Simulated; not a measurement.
# MgCd3F8: the cell at several levels of theory, part 3 of 3

The system is MgCd3F8, fluorite host, a generated structure that needn't be the ground state.

Plane waves. Earlier steps stand in the parts before.

## (4) Relaxation with PBEsol

The cell of step 2 is the starting point.

input.yaml reads:

```yaml
crystal:
  lattice:
    - [3.7547568294, -5.382158664, 0.0]
    - [3.7547568294, 5.382158664, 0.0]
    - [0.0, 0.0, 3.8390732505]
  atoms:
    - { symbol: Cd, position: [0.0, 0.5, 0.0] }
    - { symbol: F, position: [0.3546522157, 0.1142946742, 0.5] }
    - { symbol: F, position: [0.1142946742, 0.3546522157, 0.5] }
    - { symbol: Cd, position: [0.5, 0.5, 0.5] }
    - { symbol: F, position: [0.8835170159, 0.1164829841, 0.0] }
    - { symbol: F, position: [0.6247910232, 0.3752089768, 0.0] }
    - { symbol: Mg, position: [0.0, 0.0, 0.5] }
    - { symbol: F, position: [0.3752089768, 0.6247910232, 0.0] }
    - { symbol: F, position: [0.1164829841, 0.8835170159, 0.0] }
    - { symbol: Cd, position: [0.5, 0.0, 0.0] }
    - { symbol: F, position: [0.8857053258, 0.6453477843, 0.5] }
    - { symbol: F, position: [0.6453477843, 0.8857053258, 0.5] }
kpoints:
  mp_grid: { grid: [4, 4, 6] }
hamiltonian:
  xc: pbesol
scf:
  occupations: { method: fermi_dirac, width: 0.02 }
relax:
  f_tol: 0.005
  cell: {}
output:
  write_density: true
  write_potential: true
  elf: true
  volumetric_format: npy
```

Output:

```text
Engine: dft, x86_64-unknown-linux-gnu
Pseudopotentials: kind: paw
Pseudopotential: Cd, paw, valence charge 20, recommended cutoff 420 eV (normal), Cd.paw
Pseudopotential: F, paw, valence charge 7, recommended cutoff 420 eV (normal), F.paw
Pseudopotential: Mg, paw, valence charge 10, recommended cutoff 420 eV (normal), Mg.paw
Functional definition: PBEsol
  exchange = pbesol_x
  correlation = pbesol_c
Crystal: 12 atoms, lattice volume = 155.165 Å³
Basis set: ecut = 420 eV, 3033 PW (Γ), exchange–correlation on 90×90×54 points (8 copies of the dense FFT grid, shifted against one another)
Bands: 76, of which v1, the nominal top of the filled ones, is band 63 counted from 1 (62 counted from 0)
Symmetry: 8 space group operations
Space group: Cmmm (ITA 65), of the structure as read, at distance tolerance 5.4e-5 Å
k-points: 28 of 96
Non-local potential: Cd, projectors of the file, l = 0: 3, l = 1: 2, l = 2: 2, l = 3: 1
Non-local potential: F, projectors of the file, l = 0: 2, l = 1: 2, l = 2: 1
Non-local potential: Mg, projectors of the file, l = 0: 3, l = 1: 2, l = 2: 1
PAW form: soft (Blöchl's): semilocal exchange-correlation on the pseudo side does not see the compensation charge
PAW frozen core: Cd, regenerated for the run's functional, and the local potential with it (the file was generated under x = pbe(κ = 0.804, μ = 0.2195149727645171), c = pbe(β = 0.06672455060314922))
PAW frozen core: F, regenerated for the run's functional, and the local potential with it (the file was generated under x = pbe(κ = 0.804, μ = 0.2195149727645171), c = pbe(β = 0.06672455060314922))
PAW frozen core: Mg, regenerated for the run's functional, and the local potential with it (the file was generated under x = pbe(κ = 0.804, μ = 0.2195149727645171), c = pbe(β = 0.06672455060314922))
PAW one-centre angular grid: Cd, 590 points (default); XC on 64 Gauss nodes
PAW one-centre angular grid: F, 110 points (default); XC on 64 Gauss nodes
PAW one-centre angular grid: Mg, 110 points (default); XC on 64 Gauss nodes
Initial density: superposition of atomic densities (neutral atoms: chi_scale 0, normalization atom), corrected by the library's trained network
Initial wavefunctions: pseudopotential atomic-orbital guess
Functional: x = pbesol(κ = 0.804, μ = 0.12345679012345678), c = pbesol(β = 0.046)
SCF iter   1: F=—  HF=-32874.864301 eV  |F-HF|=—  |Δ(HF+E_count)|=         —  Δρ=1.64e-2  dr2=2.70e-1  ethr=1.77e-3  ⟨swp⟩=6.1  Hψ=7465  notcnv=0  defer=12
preconditioner: auto → Resta (q_TF=auto, 2.635 Å⁻¹)  ε∞=4.3  [insulator: Δε(μ)=2.777 eV  Ē_g=15.879 eV  σ=0.020 eV  W_gap=1.00  n_scr=56 (ndim 8)  ℏωp=28.9 eV  f_vac=0.132  D(μ)=0.00/eV (n_scr^D=0)  ε∞_Penn≈4.3]
SCF iter   2: F=—  HF=-32874.785438 eV  |F-HF|=—  |Δ(HF+E_count)|=   7.89e-2  Δρ=2.78e-3  dr2=5.15e-3  ethr=2.14e-4  ⟨swp⟩=2.0  Hψ=3878  notcnv=0  defer=252
SCF iter   3: F=—  HF=-32874.786039 eV  |F-HF|=—  |Δ(HF+E_count)|=   6.02e-4  Δρ=1.15e-3  dr2=1.40e-3  ethr=4.09e-6  ⟨swp⟩=2.0  Hψ=3299  notcnv=0  defer=252
SCF iter   4: F=—  HF=-32874.787004 eV  |F-HF|=—  |Δ(HF+E_count)|=   9.65e-4  Δρ=5.35e-4  dr2=3.44e-4  ethr=1.11e-6  ⟨swp⟩=1.0  Hψ=1876  notcnv=0  defer=252
SCF iter   5: F=—  HF=-32874.785023 eV  |F-HF|=—  |Δ(HF+E_count)|=   1.98e-3  Δρ=1.04e-4  dr2=1.81e-5  ethr=2.73e-7  ⟨swp⟩=3.0  Hψ=4027  notcnv=0  defer=252
SCF iter   6: F=—  HF=-32874.786617 eV  |F-HF|=—  |Δ(HF+E_count)|=   1.59e-3  Δρ=5.58e-5  dr2=3.44e-6  ethr=1.44e-8  ⟨swp⟩=2.0  Hψ=3556  notcnv=0  defer=252
SCF iter   7: F=—  HF=-32874.786618 eV  |F-HF|=—  |Δ(HF+E_count)|=   1.30e-6  Δρ=1.97e-5  dr2=3.89e-7  ethr=2.73e-9  ⟨swp⟩=2.0  Hψ=3086  notcnv=0  defer=252
SCF iter   8: F=-32874.786619 eV  HF=-32874.786619 eV  |F-HF|=9.42e-8  |Δ(HF+E_count)|=   7.15e-7  Δρ=5.30e-6  dr2=4.09e-8  ethr=7.94e-11  ⟨swp⟩=8.9  Hψ=14093  notcnv=0
SCF 1 converged in 8 iterations: F = -32874.786619 eV  dr2 = 4.09e-8
relax step   1: F+E_penalty+E_count = -32874.78661916 eV  Δ(F+E_penalty+E_count) = +0.000e0 eV  max|allowed force component| = 9.864e-2 eV/Å  Δτ_max = 0.0000 Å  P = -4.856 GPa  Ω = 155.165 Å³  (8 SCF iters, dr2 threshold 1.00e-7 eV, accepted)
Crystal: 12 atoms, lattice volume = 148.364 Å³
Basis set: ecut = 420 eV, 2917 PW (Γ), exchange–correlation on 90×90×54 points (8 copies of the dense FFT grid, shifted against one another)
Initial density: handed on by an earlier stage of this run
Initial wavefunctions: those handed on with the density
iter 1 solved again at ethr=5.56e-5 eV; its pass at ethr=3.10e-3 eV (dr2=7.01e-2 eV) is discarded
SCF iter   1: F=—  HF=-32874.951420 eV  |F-HF|=—  |Δ(HF+E_count)|=         —  Δρ=6.07e-3  dr2=6.90e-2  ethr=5.56e-5  ⟨swp⟩=2.4  Hψ=8848  notcnv=0
preconditioner: auto → Resta (q_TF=auto, 2.655 Å⁻¹)  ε∞=4.3  [insulator: Δε(μ)=3.114 eV  Ē_g=16.364 eV  σ=0.020 eV  W_gap=1.00  n_scr=56 (ndim 8)  ℏωp=29.6 eV  f_vac=0.116  D(μ)=0.00/eV (n_scr^D=0)  ε∞_Penn≈4.3]
SCF iter   2: F=—  HF=-32874.929584 eV  |F-HF|=—  |Δ(HF+E_count)|=   2.18e-2  Δρ=3.08e-3  dr2=1.26e-2  ethr=5.47e-5  ⟨swp⟩=2.5  Hψ=3665  notcnv=0
SCF iter   3: F=—  HF=-32874.923958 eV  |F-HF|=—  |Δ(HF+E_count)|=   5.63e-3  Δρ=1.16e-3  dr2=2.48e-3  ethr=9.99e-6  ⟨swp⟩=2.6  Hψ=3675  notcnv=0  defer=252
SCF iter   4: F=—  HF=-32874.924443 eV  |F-HF|=—  |Δ(HF+E_count)|=   4.86e-4  Δρ=4.00e-4  dr2=2.39e-4  ethr=1.97e-6  ⟨swp⟩=2.1  Hψ=2837  notcnv=0  defer=252
SCF iter   5: F=—  HF=-32874.924818 eV  |F-HF|=—  |Δ(HF+E_count)|=   3.75e-4  Δρ=1.51e-4  dr2=3.27e-5  ethr=1.89e-7  ⟨swp⟩=2.0  Hψ=3123  notcnv=0  defer=252
SCF iter   6: F=—  HF=-32874.924872 eV  |F-HF|=—  |Δ(HF+E_count)|=   5.32e-5  Δρ=5.75e-5  dr2=4.20e-6  ethr=2.60e-8  ⟨swp⟩=2.0  Hψ=2962  notcnv=0  defer=252
SCF iter   7: F=—  HF=-32874.924879 eV  |F-HF|=—  |Δ(HF+E_count)|=   7.66e-6  Δρ=5.30e-5  dr2=2.55e-6  ethr=9.52e-10  ⟨swp⟩=9.0  Hψ=16796  notcnv=0
SCF iter   8: F=-32874.924880 eV  HF=-32874.924880 eV  |F-HF|=1.85e-7  |Δ(HF+E_count)|=   4.44e-7  Δρ=8.18e-6  dr2=6.45e-8  ethr=9.52e-10  ⟨swp⟩=8.7  Hψ=16264  notcnv=0
SCF 2 converged in 8 iterations: F = -32874.924880 eV  dr2 = 6.45e-8
relax step   2: F+E_penalty+E_count = -32874.92487995 eV  Δ(F+E_penalty+E_count) = -1.383e-1 eV  max|allowed force component| = 1.387e-1 eV/Å  Δτ_max = 0.0196 Å  P = -0.083 GPa  Ω = 148.364 Å³  energy of the carried Pulay correction = +3.053e-2 eV  (8 SCF iters, dr2 threshold 1.20e-6 eV, accepted)
Crystal: 12 atoms, lattice volume = 148.185 Å³
iter 1 solved again at ethr=1.43e-6 eV; its pass at ethr=3.10e-3 eV (dr2=1.81e-3 eV) is discarded
SCF iter   1: F=—  HF=-32874.929727 eV  |F-HF|=—  |Δ(HF+E_count)|=         —  Δρ=1.62e-3  dr2=1.95e-3  ethr=1.43e-6  ⟨swp⟩=2.5  Hψ=8625  notcnv=0
preconditioner: auto → Resta (q_TF=auto, 2.656 Å⁻¹)  ε∞=4.3  [insulator: Δε(μ)=3.166 eV  Ē_g=16.358 eV  σ=0.020 eV  W_gap=1.00  n_scr=48 (ndim 8)  ℏωp=29.6 eV  f_vac=0.121  D(μ)=0.00/eV (n_scr^D=0)  ε∞_Penn≈4.3]
SCF iter   2: F=—  HF=-32874.930137 eV  |F-HF|=—  |Δ(HF+E_count)|=   4.10e-4  Δρ=7.58e-4  dr2=4.24e-4  ethr=1.43e-6  ⟨swp⟩=2.0  Hψ=2729  notcnv=0
SCF iter   3: F=—  HF=-32874.930433 eV  |F-HF|=—  |Δ(HF+E_count)|=   2.96e-4  Δρ=2.04e-4  dr2=3.70e-5  ethr=3.36e-7  ⟨swp⟩=2.0  Hψ=3085  notcnv=0
SCF iter   4: F=—  HF=-32874.930425 eV  |F-HF|=—  |Δ(HF+E_count)|=   8.13e-6  Δρ=6.50e-5  dr2=3.43e-6  ethr=2.94e-8  ⟨swp⟩=2.0  Hψ=3435  notcnv=0
SCF iter   5: F=-32874.930425 eV  HF=-32874.930425 eV  |F-HF|=3.20e-7  |Δ(HF+E_count)|=   4.59e-8  Δρ=2.20e-5  dr2=6.84e-7  ethr=9.52e-10  ⟨swp⟩=8.3  Hψ=15926  notcnv=0
SCF 3 converged in 5 iterations: F = -32874.930425 eV  dr2 = 6.84e-7
relax step   3: F+E_penalty+E_count = -32874.93042509 eV  Δ(F+E_penalty+E_count) = -5.545e-3 eV  max|allowed force component| = 2.020e-2 eV/Å  Δτ_max = 0.0128 Å  P = -0.051 GPa  Ω = 148.185 Å³  energy of the carried Pulay correction = +3.135e-2 eV  (5 SCF iters, dr2 threshold 1.20e-6 eV, accepted)
[... 10 lines left out ...]
relax step   4: F+E_penalty+E_count = -32874.93104594 eV  Δ(F+E_penalty+E_count) = -6.208e-4 eV  max|allowed force component| = 5.852e-3 eV/Å  Δτ_max = 0.0026 Å  P = +0.001 GPa  Ω = 148.096 Å³  energy of the carried Pulay correction = +3.176e-2 eV  (6 SCF iters, dr2 threshold 4.47e-8 eV, accepted)
[... 10 lines left out ...]
relax step   5: F+E_penalty+E_count = -32874.93113611 eV  Δ(F+E_penalty+E_count) = -9.018e-5 eV  max|allowed force component| = 1.281e-3 eV/Å  Δτ_max = 0.0005 Å  P = +0.002 GPa  Ω = 148.088 Å³  energy of the carried Pulay correction = +3.180e-2 eV  (5 SCF iters, dr2 threshold 8.30e-9 eV, accepted)
[... 10 lines left out ...]
relax step   6: F+E_penalty+E_count = -32874.90728054 eV  Δ(F+E_penalty+E_count) = +2.386e-2 eV  max|allowed force component| = 1.298e-3 eV/Å  Δτ_max = 0.0000 Å  P = -0.338 GPa  Ω = 148.088 Å³  stress off target by 3.48e-1 GPa  SCF on the basis re-selected at this cell (its energy is not comparable with the rows above)  (7 SCF iters)
[... 11 lines left out ...]
relax step   7: F+E_penalty+E_count = -32874.90974615 eV  Δ(F+E_penalty+E_count) = -2.466e-3 eV  max|allowed force component| = 5.040e-4 eV/Å  Δτ_max = 0.0008 Å  P = -0.006 GPa  Ω = 147.650 Å³  energy of the carried Pulay correction = +1.989e-3 eV  (5 SCF iters, dr2 threshold 3.04e-7 eV, accepted)
iter 1 solved again at ethr=1.13e-7 eV; its pass at ethr=3.10e-3 eV (dr2=1.43e-4 eV) is discarded
SCF iter   1: F=—  HF=-32874.906061 eV  |F-HF|=—  |Δ(HF+E_count)|=         —  Δρ=4.41e-5  dr2=5.50e-7  ethr=1.13e-7  ⟨swp⟩=3.0  Hψ=13228  notcnv=0
preconditioner: auto → Resta (q_TF=auto, 2.657 Å⁻¹)  ε∞=4.3  [insulator: Δε(μ)=3.169 eV  Ē_g=16.387 eV  σ=0.020 eV  W_gap=1.00  n_scr=48 (ndim 8)  ℏωp=29.6 eV  f_vac=0.120  D(μ)=0.00/eV (n_scr^D=0)  ε∞_Penn≈4.3]
SCF iter   2: F=—  HF=-32874.907587 eV  |F-HF|=—  |Δ(HF+E_count)|=   1.53e-3  Δρ=2.05e-5  dr2=2.01e-7  ethr=4.37e-10  ⟨swp⟩=2.1  Hψ=3821  notcnv=0
SCF iter   3: F=—  HF=-32874.907588 eV  |F-HF|=—  |Δ(HF+E_count)|=   1.33e-7  Δρ=8.36e-6  dr2=5.40e-8  ethr=1.59e-10  ⟨swp⟩=2.0  Hψ=3433  notcnv=0
SCF iter   4: F=—  HF=-32874.907588 eV  |F-HF|=—  |Δ(HF+E_count)|=   7.24e-8  Δρ=4.02e-6  dr2=1.72e-8  ethr=4.29e-11  ⟨swp⟩=2.0  Hψ=3444  notcnv=0
SCF iter   5: F=—  HF=-32874.907588 eV  |F-HF|=—  |Δ(HF+E_count)|=   9.26e-9  Δρ=1.39e-6  dr2=2.94e-9  ethr=1.37e-11  ⟨swp⟩=2.0  Hψ=3444  notcnv=0
SCF iter   6: F=—  HF=-32874.907588 eV  |F-HF|=—  |Δ(HF+E_count)|=   7.09e-9  Δρ=3.31e-7  dr2=1.73e-10  ethr=2.33e-12  ⟨swp⟩=2.0  Hψ=3404  notcnv=0
SCF iter   7: F=-32874.907588 eV  HF=-32874.907588 eV  |F-HF|=0.00e0  |Δ(HF+E_count)|=  5.24e-10  Δρ=1.63e-7  dr2=2.21e-11  ethr=1.00e-12  ⟨swp⟩=6.2  Hψ=11522  notcnv=0
SCF 8 converged in 7 iterations: F = -32874.907588 eV  dr2 = 2.21e-11
relax step   8: F+E_penalty+E_count = -32874.90758760 eV  Δ(F+E_penalty+E_count) = +2.159e-3 eV  max|allowed force component| = 5.161e-4 eV/Å  Δτ_max = 0.0000 Å  P = -0.022 GPa  Ω = 147.650 Å³  stress off target by 3.32e-2 GPa  SCF on the basis re-selected at this cell (its energy is not comparable with the rows above)  (7 SCF iters)
basis re-selected at this cell: Δ(F+E_penalty+E_count) = +2.159e-3 eV, ΔP = -0.016 GPa vs the last step (what re-selecting the basis moved, of the pressure what is left beyond the Pulay correction that the steps carried, after the strain that the cell walked since its last selection, with what the two solves' SCF thresholds leave and, on support functions, any second-order correction that the steps lacked; it is no measure of the basis error at this ecutwfc). This SCF's stress stands 3.32e-2 GPa from its target on what of the cell is left free (relax.cell.stress_tol is 5.00e-2 GPa) and its largest allowed force component is 5.16e-4 eV/Å (relax.f_tol is 5.00e-3 eV/Å): within both
SCF converged after 7 iterations
Free energy (F): -32874.907588 eV
Harris-Foulkes:  -32874.907588 eV  (|F-HF|=0.00e0)
Internal energy: -32874.907588 eV  (E = F + TS)
E sigma→0 (E₀):  -32874.907588 eV
Fermi energy:    7.683695 eV
--- Per-component energies (eV) ---
  E_band       = -1838.673940
  E_kinetic    = 3242.869449
  E_local      = -15309.426381  (includes V_loc(G=0)·N_el)
  E_nonlocal   = 807.249107
  E_hartree    = 6559.315728
  E_xc         = -1180.876443
  E_vxc        = -1507.502767  (∫ρ·V_xc dr)
  E_paw        = -13883.314924  (= ΣΔE_a)
  E_vpaw       = -2190.510923  (= ΣTr[D̂ρ^β])
  E_aug_tail   = 0.016294  (compensation charges beyond the density's cutoff)
  E_ewald      = -13112.164699
  E_core_change = 1.424282  (= ΣΔE_core)
  E_smearing   = -0.000000  (= −TS)
  E_closure    = -0.000000  (closes the sum)
  Σ components = -32874.907588   (vs F -32874.907588, Δ=0.00e0)
--- Forces (eV/Å), atoms counted from 1 ---
  atom   1  Cd    -0.00000000     0.00000000     0.00000000
  atom   2  F     -0.00014130     0.00051608     0.00000000
  atom   3  F     -0.00014130    -0.00051608     0.00000000
  atom   4  Cd     0.00000000     0.00000000     0.00000000
  atom   5  F      0.00000000     0.00004264     0.00000000
  atom   6  F      0.00000000     0.00030679     0.00000000
  atom   7  Mg     0.00000000     0.00000000     0.00000000
  atom   8  F      0.00000000    -0.00030679     0.00000000
  atom   9  F      0.00000000    -0.00004264     0.00000000
  atom  10  Cd     0.00000000     0.00000000     0.00000000
  atom  11  F      0.00014130     0.00051608     0.00000000
  atom  12  F      0.00014130    -0.00051608     0.00000000
  max |Σ_I F_I| component: 1.08e-19 eV/Å
--- Stress (GPa, compression-positive) ---
       -0.022276       0.000000       0.000000
        0.000000      -0.010617       0.000000
        0.000000       0.000000      -0.033225
  P = ⅓ Tr σ = -0.0220 GPa (-0.220 kbar)
--- Band table (eV; the first three rows and the last of 28) ---
  k-point 0: bands = ["-92.5328", "-92.3437", "-92.3437", "-65.7462", "-53.6844", "-53.6713", "-53.6589", "-53.4950", "-53.4934", "-53.4917", "-53.4916", "-53.4633", "-53.4626", "-32.6936", "-32.6884", "-32.6870", "-15.0772", "-14.6521", "-14.5411", "-14.3036", "-14.2669", "-14.2051", "-13.8793", "-13.4982", "0.1140", "0.1362", "0.2411", "0.4864", "0.6588", "0.8508", "0.8760", "1.0467", "1.3122", "1.4334", "1.4646", "1.4994", "1.5948", "1.6389", "1.7181", "2.5474", "2.6862", "2.6873", "2.9823", "3.1257", "3.4767", "3.4864", "3.7953", "3.8157", "3.9270", "4.0474", "4.5530", "4.7477", "4.7766", "4.9302", "4.9630", "5.1044", "5.2528", "5.2826", "5.3474", "5.4707", "5.5436", "5.8236", "5.8918", "9.2664", "13.1766", "13.4458", "14.6844", "15.4472", "16.0512", "16.2450", "17.5902", "18.5519", "18.8380", "18.9766", "20.0839", "20.3294"]
  k-point 1: bands = ["-92.5328", "-92.3437", "-92.3437", "-65.7462", "-53.6844", "-53.6717", "-53.6589", "-53.4949", "-53.4934", "-53.4921", "-53.4920", "-53.4633", "-53.4626", "-32.6934", "-32.6884", "-32.6880", "-15.0228", "-14.6412", "-14.5273", "-14.3065", "-14.2508", "-14.1861", "-13.9156", "-13.5453", "0.2122", "0.2909", "0.3143", "0.6022", "0.6989", "0.9354", "0.9558", "1.0317", "1.2659", "1.3723", "1.4187", "1.4426", "1.5048", "1.5576", "1.6109", "2.2901", "2.6813", "2.7166", "2.9138", "3.0561", "3.5023", "3.5068", "3.7220", "3.8045", "4.0007", "4.1703", "4.4671", "4.5230", "4.7165", "4.8994", "4.9847", "5.0799", "5.1500", "5.2640", "5.4655", "5.4775", "5.4841", "5.6532", "5.8865", "9.9025", "13.3362", "13.5608", "15.0318", "15.7546", "16.2362", "16.5127", "17.3099", "17.9705", "19.0159", "19.2369", "19.4149", "19.8208"]
  k-point 2: bands = ["-92.5328", "-92.3437", "-92.3437", "-65.7461", "-53.6843", "-53.6725", "-53.6589", "-53.4949", "-53.4933", "-53.4928", "-53.4927", "-53.4632", "-53.4625", "-32.6930", "-32.6902", "-32.6883", "-14.8974", "-14.6203", "-14.5023", "-14.3124", "-14.2185", "-14.1320", "-14.0024", "-13.6545", "0.4124", "0.5012", "0.6189", "0.7200", "0.7786", "1.0416", "1.0826", "1.1012", "1.1820", "1.3115", "1.3494", "1.3686", "1.3840", "1.4713", "1.4784", "2.0317", "2.4432", "2.4440", "3.0253", "3.3435", "3.3438", "3.4055", "3.5215", "3.8364", "4.0367", "4.0798", "4.2754", "4.3483", "4.3799", "4.5483", "4.6346", "5.0434", "5.3428", "5.4234", "5.4856", "5.5053", "5.5110", "5.6135", "5.9880", "11.2869", "13.6062", "13.7432", "15.7424", "15.9300", "16.5595", "16.9087", "17.2767", "17.6452", "17.9973", "18.8051", "19.1774", "19.3333"]
  k-point 27: bands = ["-92.5328", "-92.3437", "-92.3437", "-65.7461", "-53.6842", "-53.6730", "-53.6588", "-53.4949", "-53.4933", "-53.4932", "-53.4931", "-53.4632", "-53.4624", "-32.6928", "-32.6912", "-32.6882", "-14.7630", "-14.6693", "-14.4217", "-14.3846", "-14.2076", "-14.0886", "-14.0209", "-13.7633", "0.2858", "0.3555", "0.5598", "0.7120", "0.7654", "0.7894", "1.3118", "1.3460", "1.3973", "1.4459", "1.5774", "1.5954", "1.6277", "1.6320", "1.7312", "2.5132", "2.6045", "2.6231", "2.6638", "2.7213", "2.7656", "3.0418", "3.2204", "3.5318", "3.5511", "3.8944", "3.9148", "3.9296", "4.0805", "4.8690", "4.9201", "5.3586", "5.4172", "5.5417", "5.5740", "5.6009", "5.7450", "5.8517", "5.9488", "13.0892", "13.2707", "13.8466", "14.8039", "15.0304", "15.7354", "16.2560", "16.9894", "17.4641", "17.7118", "20.0203", "20.1019", "20.3730"]
--- Relaxed structure (6 steps of the walk, 6 accepted, 2 SCFs on fresh bases) ---
  F+E_penalty+E_count = -32874.90758760 eV   max|allowed force component| = 5.161e-4 eV/Å   (the final SCF, on the basis selected at the relaxed cell)
  cell:  # Å, volume = 147.6495 Å³
    - [3.7020513500310037, -5.294395449053165, 0.0]
    - [3.7020513500310037, 5.294395449053165, 0.0]
    - [0.0, 0.0, 3.7665452392359566]
  atoms:
    - { symbol: Cd, position: [0.0, 0.5, 0.0] }
    - { symbol: F, position: [0.35583022031181627, 0.11502540867523425, 0.5] }
    - { symbol: F, position: [0.11502540867523425, 0.35583022031181627, 0.5] }
    - { symbol: Cd, position: [0.5, 0.5, 0.5] }
    - { symbol: F, position: [0.8835109279113678, 0.11648907208863218, 0.0] }
    - { symbol: F, position: [0.6249007913042325, 0.37509920869576746, 0.0] }
    - { symbol: Mg, position: [-7.777662138919427e-21, 1.7402805406042576e-20, 0.5] }
    - { symbol: F, position: [0.37509920869576746, 0.6249007913042325, 0.0] }
    - { symbol: F, position: [0.11648907208863218, 0.8835109279113678, 0.0] }
    - { symbol: Cd, position: [0.5, 0.0, 0.0] }
    - { symbol: F, position: [0.8849745913247659, 0.6441697796881837, 0.5] }
    - { symbol: F, position: [0.6441697796881837, 0.8849745913247659, 0.5] }
```

Wall time 8.2 s (1 × NVIDIA H100 80GB HBM3 with 2 threads of AMD EPYC 7R13 (Zen 3), shared host); peak host memory 1.3 GiB.

Ionic steps:

| step | energy change (meV/atom) | largest force (eV/Å) | pressure (GPa) | volume (Å³/atom) |
| --- | --- | --- | --- | --- |
| 1 | 0.0 | 0.0986 | -4.86 | 12.930 |
| 2 | -11.5 | 0.1387 | -0.08 | 12.364 |
| 3 | -12.0 | 0.0202 | -0.05 | 12.349 |
| 4 | -12.0 | 0.0059 | 0.00 | 12.341 |
| 5 | -12.0 | 0.0013 | 0.00 | 12.341 |
| 6 | -10.1 | 0.0013 | -0.34 | 12.341 |
| 7 | -10.3 | 0.0005 | -0.01 | 12.304 |
| 8 | -10.1 | 0.0005 | -0.02 | 12.304 |

Steps 6, 8 solve the same cell on a plane-wave basis chosen anew, so the energy can jump there without a move.

The table lists every geometry solved, with passes on a fresh basis, whose energies don't compare exactly with the rows above.

|  | before | after | change |
| --- | --- | --- | --- |
| a (Å) | 7.510 | 7.404 | -1.40 % |
| b (Å) | 10.764 | 10.589 | -1.63 % |
| c (Å) | 3.839 | 3.767 | -1.89 % |
| volume (Å³/atom) | 12.930 | 12.304 | -4.84 % |
| shortest distance (Å) | 2.185 | 2.160 | -1.16 % |
| space group | Cmmm | Cmmm | same |

## (5) All levels compared

What follows sums up all 3 parts.

| level | a (Å) | b (Å) | c (Å) | volume (Å³/atom) | space group | SCF geometries |
| --- | --- | --- | --- | --- | --- | --- |
| PBE | 7.510 | 10.764 | 3.839 | 12.930 | Cmmm | 13 |
| r2SCAN | 7.400 | 10.589 | 3.768 | 12.302 | Cmmm | 6 |
| PBEsol | 7.404 | 10.589 | 3.767 | 12.304 | Cmmm | 8 |

From the start to the first minimum the volume moved by +22.4 %. The volume spreads over 5.1 % between the levels.
